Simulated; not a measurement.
# ZrGa2Te3: what a guessed cell relaxes into, part 2 of 3

Where does this trial cell of ZrGa2Te3 go when cell and atoms are let free?

DFT PBE, scalar-relativistic, plane waves, PAW. The steps go on from the part before.

### 3 A loose first relaxation

File input.yaml:

```yaml
crystal:
  lattice:
    - [4.80549479, 0.0, 0.0]
    - [-2.4027474, 4.16168057, 0.0]
    - [0.0, 0.0, 8.33253212]
  atoms:
    - { symbol: Zr, position: [0.66666667, 0.33333333, 0.0] }
    - { symbol: Ga, position: [0.0, 0.0, 0.85144192] }
    - { symbol: Ga, position: [0.0, 0.0, 0.14855808] }
    - { symbol: Te, position: [0.33333333, 0.66666667, 0.29399282] }
    - { symbol: Te, position: [0.33333333, 0.66666667, 0.70600718] }
    - { symbol: Te, position: [0.33333333, 0.66666667, 0.0] }
basis:
  ecutwfc: 420
kpoints:
  mp_grid: { grid: [6, 6, 2] }
hamiltonian:
  xc: pbe
scf:
  occupations: { method: gaussian, width: 0.1 }
  lower_state_search: "off"
output:
  forces: true
  stress: true
  eigenvalues: true
relax:
  adjacent_minimum: "off"
  f_tol: 0.04
  max_steps: 70
  cell: { stress_tol: 0.4 }
```

On the command line:

```
$ dft run input.yaml --threads 1 --pin off --max-ram 2560MiB --backend cpu --events-out ev --progress --plain --runs-dir out
```

The program printed:

```text
Warning: RAYON_NUM_THREADS=1 ignored (pool sized by the plan → 1); use --threads N
Engine: dft, x86_64-unknown-linux-gnu
Pseudopotentials: kind: paw
Pseudopotential: Zr, paw, valence charge 12, recommended cutoff 420 eV (normal), Zr.paw
Pseudopotential: Ga, paw, valence charge 13, recommended cutoff 420 eV (normal), Ga.paw
Pseudopotential: Te, paw, valence charge 16, recommended cutoff 420 eV (normal), Te.paw
Functional definition: PBE
  parameter kappa = 0.804
  parameter beta = 0.06672455060314922
  exchange = pbe_x(kappa = kappa, mu = beta*pi^2/3)
  correlation = pbe_c(beta = beta)
Crystal: 6 atoms, lattice volume = 166.642 Å³
Basis set: ecut = 420 eV, 3219 PW (Γ), exchange–correlation on 72×72×120 points (8 copies of the dense FFT grid, shifted against one another)
Bands: 52, of which v1, the nominal top of the filled ones, is band 43 counted from 1 (42 counted from 0)
Symmetry: 12 space group operations
Space group: P-6m2 (ITA 187), of the structure as read, at distance tolerance 5.5e-5 Å
k-points: 14 of 72 (time reversal used)
Non-local potential: Zr, projectors of the file, l = 0: 3, l = 1: 2, l = 2: 2, l = 3: 2
Non-local potential: Ga, projectors of the file, l = 0: 2, l = 1: 2, l = 2: 3, l = 3: 1
Non-local potential: Te, projectors of the file, l = 0: 2, l = 1: 2, l = 2: 2, l = 3: 2
PAW form: soft (Blöchl's): semilocal exchange-correlation on the pseudo side does not see the compensation charge
PAW one-centre angular grid: Zr, 590 points (default); XC on 64 Gauss nodes
PAW one-centre angular grid: Ga, 590 points (default); XC on 64 Gauss nodes
PAW one-centre angular grid: Te, 590 points (default); XC on 64 Gauss nodes
Initial density: superposition of atomic densities (neutral atoms: chi_scale 0, normalization atom), corrected by the library's trained network
Initial wavefunctions: pseudopotential atomic-orbital guess
Functional: x = pbe(κ = 0.804, μ = 0.2195149727645171), c = pbe(β = 0.06672455060314922)
SCF iter   1: F=—  HF=-32685.408111 eV  |F-HF|=—  |Δ(HF+E_count)|=         —  Δρ=4.84e-3  dr2=4.78e-2  ethr=1.77e-3  ⟨swp⟩=7.7  Hψ=3215  notcnv=0
preconditioner: auto → LDOS  [metal: Δε(μ)=0.083 eV  Ē_g=11.764 eV  σ=0.100 eV  W_gap=0.44  n_scr=36 (ndim 8)  ℏωp=19.9 eV  f_vac=0.158  D(μ)=4.50/eV (n_scr^D=34)  β→1.0]
SCF iter   2: F=—  HF=-32685.405571 eV  |F-HF|=—  |Δ(HF+E_count)|=   2.54e-3  Δρ=1.87e-3  dr2=7.12e-3  ethr=5.55e-5  ⟨swp⟩=2.0  Hψ=1496  notcnv=0  defer=12
SCF iter   3: F=—  HF=-32685.404875 eV  |F-HF|=—  |Δ(HF+E_count)|=   6.96e-4  Δρ=1.16e-3  dr2=2.88e-3  ethr=8.27e-6  ⟨swp⟩=2.1  Hψ=1294  notcnv=0  defer=12
SCF iter   4: F=—  HF=-32685.403826 eV  |F-HF|=—  |Δ(HF+E_count)|=   1.05e-3  Δρ=4.13e-4  dr2=3.72e-4  ethr=3.35e-6  ⟨swp⟩=2.0  Hψ=1207  notcnv=0  defer=12
SCF iter   5: F=—  HF=-32685.403747 eV  |F-HF|=—  |Δ(HF+E_count)|=   7.94e-5  Δρ=1.48e-4  dr2=2.78e-5  ethr=4.33e-7  ⟨swp⟩=2.0  Hψ=1213  notcnv=0  defer=12
SCF iter   6: F=—  HF=-32685.403705 eV  |F-HF|=—  |Δ(HF+E_count)|=   4.20e-5  Δρ=5.20e-5  dr2=8.69e-6  ethr=3.23e-8  ⟨swp⟩=2.0  Hψ=1039  notcnv=0  defer=12
SCF iter   7: F=—  HF=-32685.403705 eV  |F-HF|=—  |Δ(HF+E_count)|=   1.62e-7  Δρ=2.22e-5  dr2=1.70e-6  ethr=1.01e-8  ⟨swp⟩=2.0  Hψ=795  notcnv=0  defer=12
SCF iter   8: F=—  HF=-32685.403705 eV  |F-HF|=—  |Δ(HF+E_count)|=   6.02e-8  Δρ=6.01e-6  dr2=1.34e-7  ethr=1.98e-9  ⟨swp⟩=2.0  Hψ=784  notcnv=0  defer=12
SCF iter   9: F=-32685.403705 eV  HF=-32685.403705 eV  |F-HF|=2.67e-9  |Δ(HF+E_count)|=   1.73e-8  Δρ=1.58e-6  dr2=6.29e-9  ethr=1.16e-10  ⟨swp⟩=11.0  Hψ=2955  notcnv=0
SCF 1 converged in 9 iterations: F = -32685.403705 eV  dr2 = 6.29e-9
relax step   1: F+E_penalty+E_count = -32685.40370461 eV  Δ(F+E_penalty+E_count) = +0.000e0 eV  max|allowed force component| = 6.134e0 eV/Å  Δτ_max = 0.0000 Å  P = +16.868 GPa  Ω = 166.642 Å³  (9 SCF iters, dr2 threshold 1.00e-7 eV, accepted)
Crystal: 6 atoms, lattice volume = 176.628 Å³
Basis set: ecut = 420 eV, 3431 PW (Γ), exchange–correlation on 72×72×120 points (8 copies of the dense FFT grid, shifted against one another)
Initial density: handed on by an earlier stage of this run
Initial wavefunctions: those handed on with the density
iter 1 solved again at ethr=1.10e-3 eV; its pass at ethr=3.10e-3 eV (dr2=9.45e-1 eV) is discarded
SCF iter   1: F=—  HF=-32687.675273 eV  |F-HF|=—  |Δ(HF+E_count)|=         —  Δρ=1.02e-2  dr2=9.45e-1  ethr=1.10e-3  ⟨swp⟩=1.0  Hψ=4019  notcnv=0
preconditioner: auto → LDOS  [metal: Δε(μ)=0.027 eV  Ē_g=11.385 eV  σ=0.100 eV  W_gap=0.15  n_scr=36 (ndim 8)  ℏωp=19.4 eV  f_vac=0.151  D(μ)=6.08/eV (n_scr^D=36)  β→1.0]
SCF iter   2: F=—  HF=-32687.581221 eV  |F-HF|=—  |Δ(HF+E_count)|=   9.41e-2  Δρ=4.17e-3  dr2=4.39e-2  ethr=1.10e-3  ⟨swp⟩=2.6  Hψ=922  notcnv=0
SCF iter   3: F=—  HF=-32687.577619 eV  |F-HF|=—  |Δ(HF+E_count)|=   3.60e-3  Δρ=2.16e-3  dr2=2.32e-2  ethr=5.11e-5  ⟨swp⟩=2.0  Hψ=1265  notcnv=0  defer=26
SCF iter   4: F=—  HF=-32687.573859 eV  |F-HF|=—  |Δ(HF+E_count)|=   3.76e-3  Δρ=9.53e-4  dr2=2.13e-3  ethr=2.70e-5  ⟨swp⟩=2.0  Hψ=1034  notcnv=0  defer=26
SCF iter   5: F=—  HF=-32687.573532 eV  |F-HF|=—  |Δ(HF+E_count)|=   3.27e-4  Δρ=5.68e-4  dr2=7.65e-4  ethr=2.47e-6  ⟨swp⟩=2.0  Hψ=1035  notcnv=0  defer=26
SCF iter   6: F=—  HF=-32687.573355 eV  |F-HF|=—  |Δ(HF+E_count)|=   1.77e-4  Δρ=1.97e-4  dr2=1.17e-4  ethr=8.90e-7  ⟨swp⟩=2.0  Hψ=1035  notcnv=0  defer=26
SCF iter   7: F=—  HF=-32687.573283 eV  |F-HF|=—  |Δ(HF+E_count)|=   7.19e-5  Δρ=5.46e-5  dr2=8.97e-6  ethr=1.36e-7  ⟨swp⟩=2.0  Hψ=929  notcnv=0  defer=26
SCF iter   8: F=—  HF=-32687.573284 eV  |F-HF|=—  |Δ(HF+E_count)|=   3.10e-7  Δρ=1.73e-5  dr2=9.25e-7  ethr=1.04e-8  ⟨swp⟩=2.4  Hψ=1146  notcnv=0  defer=26
SCF iter   9: F=-32687.573284 eV  HF=-32687.573284 eV  |F-HF|=1.07e-8  |Δ(HF+E_count)|=   7.11e-8  Δρ=5.62e-6  dr2=6.53e-8  ethr=6.98e-10  ⟨swp⟩=10.6  Hψ=2984  notcnv=0
SCF 2 converged in 9 iterations: F = -32687.573284 eV  dr2 = 6.53e-8
relax step   2: F+E_penalty+E_count = -32687.57328378 eV  Δ(F+E_penalty+E_count) = -2.170e0 eV  max|allowed force component| = 1.243e0 eV/Å  Δτ_max = 0.1950 Å  P = +6.907 GPa  Ω = 176.628 Å³  energy of the carried Pulay correction = -2.022e-3 eV  (9 SCF iters, dr2 threshold 6.00e-7 eV, accepted)
Crystal: 6 atoms, lattice volume = 195.888 Å³
Basis set: ecut = 420 eV, 3863 PW (Γ), exchange–correlation on 72×72×120 points (8 copies of the dense FFT grid, shifted against one another)
SCF iter   1: F=—  HF=-32688.347507 eV  |F-HF|=—  |Δ(HF+E_count)|=         —  Δρ=1.48e-2  dr2=3.00e0  ethr=3.10e-3  ⟨swp⟩=7.9  Hψ=3423  notcnv=0
preconditioner: auto → LDOS  [metal: Δε(μ)=0.013 eV  Ē_g=11.090 eV  σ=0.100 eV  W_gap=0.07  n_scr=36 (ndim 8)  ℏωp=18.4 eV  f_vac=0.159  D(μ)=7.51/eV (n_scr^D=66)  β→1.0]
SCF iter   2: F=—  HF=-32688.079585 eV  |F-HF|=—  |Δ(HF+E_count)|=   2.68e-1  Δρ=7.93e-3  dr2=2.07e-1  ethr=3.10e-3  ⟨swp⟩=2.8  Hψ=959  notcnv=0  defer=24
SCF iter   3: F=—  HF=-32688.065173 eV  |F-HF|=—  |Δ(HF+E_count)|=   1.44e-2  Δρ=4.69e-3  dr2=1.50e-1  ethr=2.41e-4  ⟨swp⟩=3.0  Hψ=1381  notcnv=0  defer=24
SCF iter   4: F=—  HF=-32688.044454 eV  |F-HF|=—  |Δ(HF+E_count)|=   2.07e-2  Δρ=1.95e-3  dr2=1.18e-2  ethr=1.74e-4  ⟨swp⟩=2.0  Hψ=1126  notcnv=0  defer=24
SCF iter   5: F=—  HF=-32688.042618 eV  |F-HF|=—  |Δ(HF+E_count)|=   1.84e-3  Δρ=1.12e-3  dr2=3.94e-3  ethr=1.37e-5  ⟨swp⟩=2.1  Hψ=1088  notcnv=0  defer=24
SCF iter   6: F=—  HF=-32688.041893 eV  |F-HF|=—  |Δ(HF+E_count)|=   7.25e-4  Δρ=3.89e-4  dr2=4.48e-4  ethr=4.58e-6  ⟨swp⟩=2.0  Hψ=1044  notcnv=0  defer=24
SCF iter   7: F=—  HF=-32688.041839 eV  |F-HF|=—  |Δ(HF+E_count)|=   5.38e-5  Δρ=1.48e-4  dr2=6.74e-5  ethr=5.21e-7  ⟨swp⟩=2.0  Hψ=1248  notcnv=0  defer=24
SCF iter   8: F=—  HF=-32688.041836 eV  |F-HF|=—  |Δ(HF+E_count)|=   3.31e-6  Δρ=3.78e-5  dr2=2.45e-6  ethr=7.84e-8  ⟨swp⟩=2.0  Hψ=1231  notcnv=0  defer=24
SCF iter   9: F=-32688.041837 eV  HF=-32688.041837 eV  |F-HF|=8.75e-8  |Δ(HF+E_count)|=   1.42e-6  Δρ=1.32e-5  dr2=4.04e-7  ethr=6.98e-10  ⟨swp⟩=12.4  Hψ=3664  notcnv=0
SCF 3 converged in 9 iterations: F = -32688.041837 eV  dr2 = 4.04e-7
relax step   3: F+E_penalty+E_count = -32688.04183721 eV  Δ(F+E_penalty+E_count) = -4.686e-1 eV  max|allowed force component| = 7.737e-1 eV/Å  Δτ_max = 0.0663 Å  P = +0.668 GPa  Ω = 195.888 Å³  energy of the carried Pulay correction = -5.608e-3 eV  (9 SCF iters, dr2 threshold 6.00e-7 eV, accepted)
[... from here on, the SCF cycles and remarks between the steps are left out ...]
relax step   4: F+E_penalty+E_count = -32688.13035437 eV  Δ(F+E_penalty+E_count) = -8.852e-2 eV  max|allowed force component| = 3.730e-1 eV/Å  Δτ_max = 0.0569 Å  P = +0.396 GPa  Ω = 194.761 Å³  energy of the carried Pulay correction = -5.408e-3 eV  (7 SCF iters, dr2 threshold 6.00e-7 eV, accepted)
relax step   5: F+E_penalty+E_count = -32688.17996665 eV  Δ(F+E_penalty+E_count) = -4.961e-2 eV  max|allowed force component| = 1.753e-1 eV/Å  Δτ_max = 0.0609 Å  P = +0.432 GPa  Ω = 193.622 Å³  energy of the carried Pulay correction = -5.205e-3 eV  (7 SCF iters, dr2 threshold 6.00e-7 eV, accepted)
relax step   6: F+E_penalty+E_count = -32688.31539976 eV  Δ(F+E_penalty+E_count) = -1.354e-1 eV  max|allowed force component| = 3.139e-1 eV/Å  Δτ_max = 0.0561 Å  P = +0.621 GPa  Ω = 192.976 Å³  energy of the carried Pulay correction = -5.090e-3 eV  (9 SCF iters, dr2 threshold 6.00e-7 eV, accepted)
relax step   7: F+E_penalty+E_count = -32688.64455774 eV  Δ(F+E_penalty+E_count) = -3.292e-1 eV  max|allowed force component| = 1.107e0 eV/Å  Δτ_max = 0.1304 Å  P = +1.425 GPa  Ω = 189.559 Å³  energy of the carried Pulay correction = -4.472e-3 eV  (9 SCF iters, dr2 threshold 6.00e-7 eV, accepted)
relax step   8: F+E_penalty+E_count = -32688.95338692 eV  Δ(F+E_penalty+E_count) = -3.088e-1 eV  max|allowed force component| = 4.200e-1 eV/Å  Δτ_max = 0.0877 Å  P = +0.477 GPa  Ω = 190.218 Å³  energy of the carried Pulay correction = -4.592e-3 eV  (9 SCF iters, dr2 threshold 6.00e-7 eV, accepted)
relax step   9: F+E_penalty+E_count = -32689.02783781 eV  Δ(F+E_penalty+E_count) = -7.445e-2 eV  max|allowed force component| = 4.098e-2 eV/Å  Δτ_max = 0.1939 Å  P = +1.221 GPa  Ω = 188.313 Å³  energy of the carried Pulay correction = -4.243e-3 eV  (8 SCF iters, dr2 threshold 6.00e-7 eV, accepted)
relax step  10: F+E_penalty+E_count = -32689.05072376 eV  Δ(F+E_penalty+E_count) = -2.289e-2 eV  max|allowed force component| = 1.803e-2 eV/Å  Δτ_max = 0.0126 Å  P = -0.687 GPa  Ω = 196.470 Å³  energy of the carried Pulay correction = -5.710e-3 eV  (9 SCF iters, dr2 threshold 6.00e-7 eV, accepted)
relax step  11: F+E_penalty+E_count = -32689.04358708 eV  Δ(F+E_penalty+E_count) = +7.137e-3 eV  max|allowed force component| = 7.081e-2 eV/Å  Δτ_max = 0.0126 Å  P = +0.712 GPa  Ω = 190.532 Å³  energy of the carried Pulay correction = -4.649e-3 eV  (8 SCF iters, dr2 threshold 6.00e-7 eV, rejected (line search))
relax step  12: F+E_penalty+E_count = -32689.05830663 eV  Δ(F+E_penalty+E_count) = -7.583e-3 eV  max|allowed force component| = 7.999e-3 eV/Å  Δτ_max = 0.0014 Å  P = -0.028 GPa  Ω = 193.426 Å³  energy of the carried Pulay correction = -5.170e-3 eV  (10 SCF iters, accepted)
relax step  13: F+E_penalty+E_count = -32689.09518879 eV  Δ(F+E_penalty+E_count) = -3.688e-2 eV  max|allowed force component| = 6.954e-3 eV/Å  Δτ_max = 0.0000 Å  P = +0.315 GPa  Ω = 193.426 Å³  stress off target by 9.24e-1 GPa  SCF on the basis re-selected at this cell (its energy is not comparable with the rows above)  (9 SCF iters)
relax step  14: F+E_penalty+E_count = -32689.10413215 eV  Δ(F+E_penalty+E_count) = -8.943e-3 eV  max|allowed force component| = 3.124e-2 eV/Å  Δτ_max = 0.0111 Å  P = +0.113 GPa  Ω = 194.877 Å³  energy of the carried Pulay correction = -2.172e-4 eV  (7 SCF iters, dr2 threshold 6.00e-7 eV, accepted)
iter 1 solved again at ethr=2.32e-7 eV; its pass at ethr=3.10e-3 eV (dr2=1.99e-4 eV) is discarded
SCF iter   1: F=—  HF=-32689.102894 eV  |F-HF|=—  |Δ(HF+E_count)|=         —  Δρ=1.44e-4  dr2=1.48e-6  ethr=2.32e-7  ⟨swp⟩=3.4  Hψ=5068  notcnv=0
preconditioner: auto → LDOS  [metal: Δε(μ)=0.011 eV  Ē_g=10.926 eV  σ=0.100 eV  W_gap=0.06  n_scr=36 (ndim 8)  ℏωp=18.4 eV  f_vac=0.095  D(μ)=7.59/eV (n_scr^D=56)  β→1.0]
SCF iter   2: F=—  HF=-32689.104360 eV  |F-HF|=—  |Δ(HF+E_count)|=   1.47e-3  Δρ=9.67e-6  dr2=4.58e-7  ethr=1.72e-9  ⟨swp⟩=2.6  Hψ=1282  notcnv=0
SCF iter   3: F=—  HF=-32689.104360 eV  |F-HF|=—  |Δ(HF+E_count)|=   2.97e-7  Δρ=6.63e-6  dr2=1.09e-7  ethr=5.33e-10  ⟨swp⟩=2.0  Hψ=1249  notcnv=0
SCF iter   4: F=—  HF=-32689.104360 eV  |F-HF|=—  |Δ(HF+E_count)|=   2.91e-7  Δρ=2.12e-6  dr2=2.26e-8  ethr=1.27e-10  ⟨swp⟩=2.0  Hψ=1245  notcnv=0
SCF iter   5: F=—  HF=-32689.104360 eV  |F-HF|=—  |Δ(HF+E_count)|=  3.86e-10  Δρ=1.20e-6  dr2=5.53e-9  ethr=2.62e-11  ⟨swp⟩=2.0  Hψ=801  notcnv=0
SCF iter   6: F=-32689.104360 eV  HF=-32689.104360 eV  |F-HF|=2.15e-10  |Δ(HF+E_count)|=   1.67e-8  Δρ=3.15e-7  dr2=4.30e-10  ethr=4.47e-12  ⟨swp⟩=5.9  Hψ=2524  notcnv=0
SCF 15 converged in 6 iterations: F = -32689.104360 eV  dr2 = 4.30e-10
relax step  15: F+E_penalty+E_count = -32689.10436021 eV  Δ(F+E_penalty+E_count) = -2.281e-4 eV  max|allowed force component| = 3.120e-2 eV/Å  Δτ_max = 0.0000 Å  P = +0.112 GPa  Ω = 194.877 Å³  stress off target by 2.83e-1 GPa  SCF on the basis re-selected at this cell (its energy is not comparable with the rows above)  (6 SCF iters)
basis re-selected at this cell: Δ(F+E_penalty+E_count) = -2.281e-4 eV, ΔP = -0.001 GPa vs the last step (what re-selecting the basis moved, of the pressure what is left beyond the Pulay correction that the steps carried, after the strain that the cell walked since its last selection, with what the two solves' SCF thresholds leave and, on support functions, any second-order correction that the steps lacked; it is no measure of the basis error at this ecutwfc). This SCF's stress stands 2.83e-1 GPa from its target on what of the cell is left free (relax.cell.stress_tol is 4.00e-1 GPa) and its largest allowed force component is 3.12e-2 eV/Å (relax.f_tol is 4.00e-2 eV/Å): within both
SCF converged after 6 iterations
Free energy (F): -32689.104360 eV
Harris-Foulkes:  -32689.104360 eV  (|F-HF|=2.15e-10)
Internal energy: -32689.066411 eV  (E = F + TS)
E sigma→0 (E₀):  -32689.085386 eV
Entropy (-TS):   -0.037949 eV (-6.325 meV/atom)
Fermi energy:    7.732729 eV
--- Per-component energies (eV) ---
  E_band       = -1153.802279
  E_kinetic    = 1099.482294
  E_local      = -9812.547329  (includes V_loc(G=0)·N_el)
  E_nonlocal   = -5.280242
  E_hartree    = 5104.926550
  E_xc         = -669.832128
  E_vxc        = -614.673915  (∫ρ·V_xc dr)
  E_paw        = -20911.657899  (= ΣΔE_a)
  E_vpaw       = -2030.635769  (= ΣTr[D̂ρ^β])
  E_aug_tail   = -0.000792  (compensation charges beyond the density's cutoff)
  E_ewald      = -7494.156865
  E_smearing   = -0.037949  (= −TS)
  E_closure    = 0.000000  (closes the sum)
  Σ components = -32689.104360   (vs F -32689.104360, Δ=0.00e0)
--- Forces (eV/Å), atoms counted from 1 ---
  atom   1  Zr     0.00000000     0.00000000    -0.00000000
  atom   2  Ga     0.00000000     0.00000000    -0.00586626
  atom   3  Ga     0.00000000     0.00000000     0.00586626
  atom   4  Te    -0.00000000    -0.00000000     0.03120482
  atom   5  Te    -0.00000000    -0.00000000    -0.03120482
  atom   6  Te    -0.00000000    -0.00000000     0.00000000
  max |Σ_I F_I| component: 1.14e-16 eV/Å
--- Stress (GPa, compression-positive) ---
        0.026381       0.000000       0.000000
        0.000000       0.026381       0.000000
        0.000000       0.000000       0.282868
  P = ⅓ Tr σ = 0.1119 GPa (1.119 kbar)
--- Band table (eV; the first three rows and the last of 14) ---
  k-point 0: bands = ["-42.1313", "-29.6391", "-29.6151", "-29.6151", "-29.6085", "-29.6085", "-29.4305", "-29.3590", "-29.3590", "-29.3473", "-29.3353", "-29.3353", "-29.2322", "-29.2322", "-29.2300", "-29.2300", "-20.2090", "-20.2090", "-20.1511", "-7.2253", "-7.2253", "-7.2250", "-7.2250", "-7.2199", "-7.2158", "-7.2126", "-7.2126", "-7.2112", "-7.2112", "-4.8621", "-4.0629", "-3.1459", "2.0873", "2.4104", "3.4465", "3.4465", "5.3035", "5.7455", "5.7455", "5.8371", "6.4853", "6.4853", "7.7673", "7.7673", "8.2609", "8.4832", "9.4370", "9.4966", "9.4966", "10.6631", "10.6631", "10.9952"]
  k-point 1: bands = ["-42.1313", "-29.6391", "-29.6151", "-29.6151", "-29.6085", "-29.6085", "-29.4306", "-29.3590", "-29.3590", "-29.3472", "-29.3353", "-29.3353", "-29.2322", "-29.2322", "-29.2300", "-29.2300", "-20.2090", "-20.2090", "-20.1511", "-7.2251", "-7.2251", "-7.2251", "-7.2251", "-7.2197", "-7.2160", "-7.2125", "-7.2125", "-7.2112", "-7.2112", "-4.7369", "-4.3563", "-2.8879", "1.2910", "3.2049", "3.4531", "3.4531", "5.6366", "5.6366", "5.6587", "5.7891", "6.6404", "6.6404", "7.7618", "7.7618", "7.7709", "8.6311", "9.2053", "9.6412", "9.6412", "10.1968", "10.1968", "10.2067"]
  k-point 2: bands = ["-42.1311", "-29.6401", "-29.6152", "-29.6151", "-29.6079", "-29.6066", "-29.4304", "-29.3591", "-29.3590", "-29.3473", "-29.3354", "-29.3353", "-29.2322", "-29.2321", "-29.2300", "-29.2299", "-20.2192", "-20.2123", "-20.1504", "-7.2297", "-7.2281", "-7.2248", "-7.2244", "-7.2183", "-7.2143", "-7.2140", "-7.2118", "-7.2115", "-7.2106", "-4.7405", "-3.9810", "-3.0392", "1.8103", "2.3425", "3.3610", "3.6007", "4.7495", "4.7851", "5.5834", "6.0656", "6.1730", "7.1611", "7.8424", "7.8804", "8.0383", "8.9294", "9.2386", "9.3358", "9.4710", "10.5289", "10.9387", "10.9492"]
  k-point 13: bands = ["-42.1306", "-29.6428", "-29.6154", "-29.6152", "-29.6058", "-29.6007", "-29.4305", "-29.3591", "-29.3591", "-29.3470", "-29.3354", "-29.3354", "-29.2320", "-29.2319", "-29.2298", "-29.2298", "-20.2468", "-20.2318", "-20.1478", "-7.2396", "-7.2365", "-7.2257", "-7.2236", "-7.2167", "-7.2145", "-7.2119", "-7.2107", "-7.2104", "-7.2097", "-4.1034", "-3.9588", "-2.4040", "1.3442", "1.6329", "2.7234", "2.8740", "4.1111", "4.3737", "5.1321", "5.7253", "5.8146", "6.3592", "7.3801", "8.2166", "8.4444", "8.6106", "8.9109", "8.9725", "9.5457", "11.5154", "11.6704", "12.0923"]
--- Relaxed structure (13 steps of the walk, 12 accepted, 2 SCFs on fresh bases) ---
  F+E_penalty+E_count = -32689.10436021 eV   max|allowed force component| = 3.120e-2 eV/Å   (the final SCF, on the basis selected at the relaxed cell)
  cell:  # Å, volume = 194.8769 Å³
    - [4.735922851362736, 2.8449581063363266e-9, 0.0]
    - [-2.367961428145174, 4.1014294982208845, 0.0]
    - [0.0, 0.0, 10.032761904152762]
  atoms:
    - { symbol: Zr, position: [0.6666666666666666, 0.33333333333333326, -9.368407501435026e-19] }
    - { symbol: Ga, position: [1.233581147663292e-17, -1.6447748635510552e-17, 0.7777406639069203] }
    - { symbol: Ga, position: [1.233581147663292e-17, -1.6447748635510552e-17, 0.2222593360930797] }
    - { symbol: Te, position: [0.3333333333333333, 0.6666666666666666, 0.3548457716007799] }
    - { symbol: Te, position: [0.3333333333333333, 0.6666666666666666, 0.6451542283992201] }
    - { symbol: Te, position: [0.3333333333333333, 0.6666666666666666, -9.368407501435026e-19] }
```

It took 5.6 min on 1 thread of Intel Xeon at 2.50GHz (Skylake/Cascade Lake), shared host; peak memory 0.51 GiB.

Relaxation path:

```csv
step,E - E(step 1) (eV/cell),largest force component (eV/Å),pressure (GPa),volume (Å³)
1,0.0000,6.1343,16.87,166.64
2,-2.1696,1.2427,6.91,176.63
3,-2.6381,0.7737,0.67,195.89
4,-2.7266,0.3730,0.40,194.76
5,-2.7763,0.1753,0.43,193.62
6,-2.9117,0.3139,0.62,192.98
7,-3.2409,1.1071,1.43,189.56
8,-3.5497,0.4200,0.48,190.22
9,-3.6241,0.0410,1.22,188.31
10,-3.6470,0.0180,-0.69,196.47
11,-3.6399,0.0708,0.71,190.53
12,-3.6546,0.0080,-0.03,193.43
13,-3.6915,0.0070,0.31,193.43
14,-3.7004,0.0312,0.11,194.88
15,-3.7007,0.0312,0.11,194.88
```

Step 1 is the start. Steps 13, 15 each repeat the geometry before them on a plane-wave basis chosen anew, so the energy can jump there without any move. Step 11 was tried and not accepted.

|  | before | after | change |
| --- | --- | --- | --- |
| a (Å) | 4.805 | 4.736 | -1.4 % |
| b (Å) | 4.805 | 4.736 | -1.4 % |
| c (Å) | 8.333 | 10.033 | +20.4 % |
| volume (Å³/atom) | 27.77 | 32.48 | +16.9 % |
| shortest distance (Å) | 2.450 | 2.734 | +11.6 % |
| space group (0.01 Å) | P-6m2 | P-6m2 | same |


The run keeps the 12 symmetry operations of the start, so it could not have lowered the symmetry.

(Part 2 of 3 ends here.)
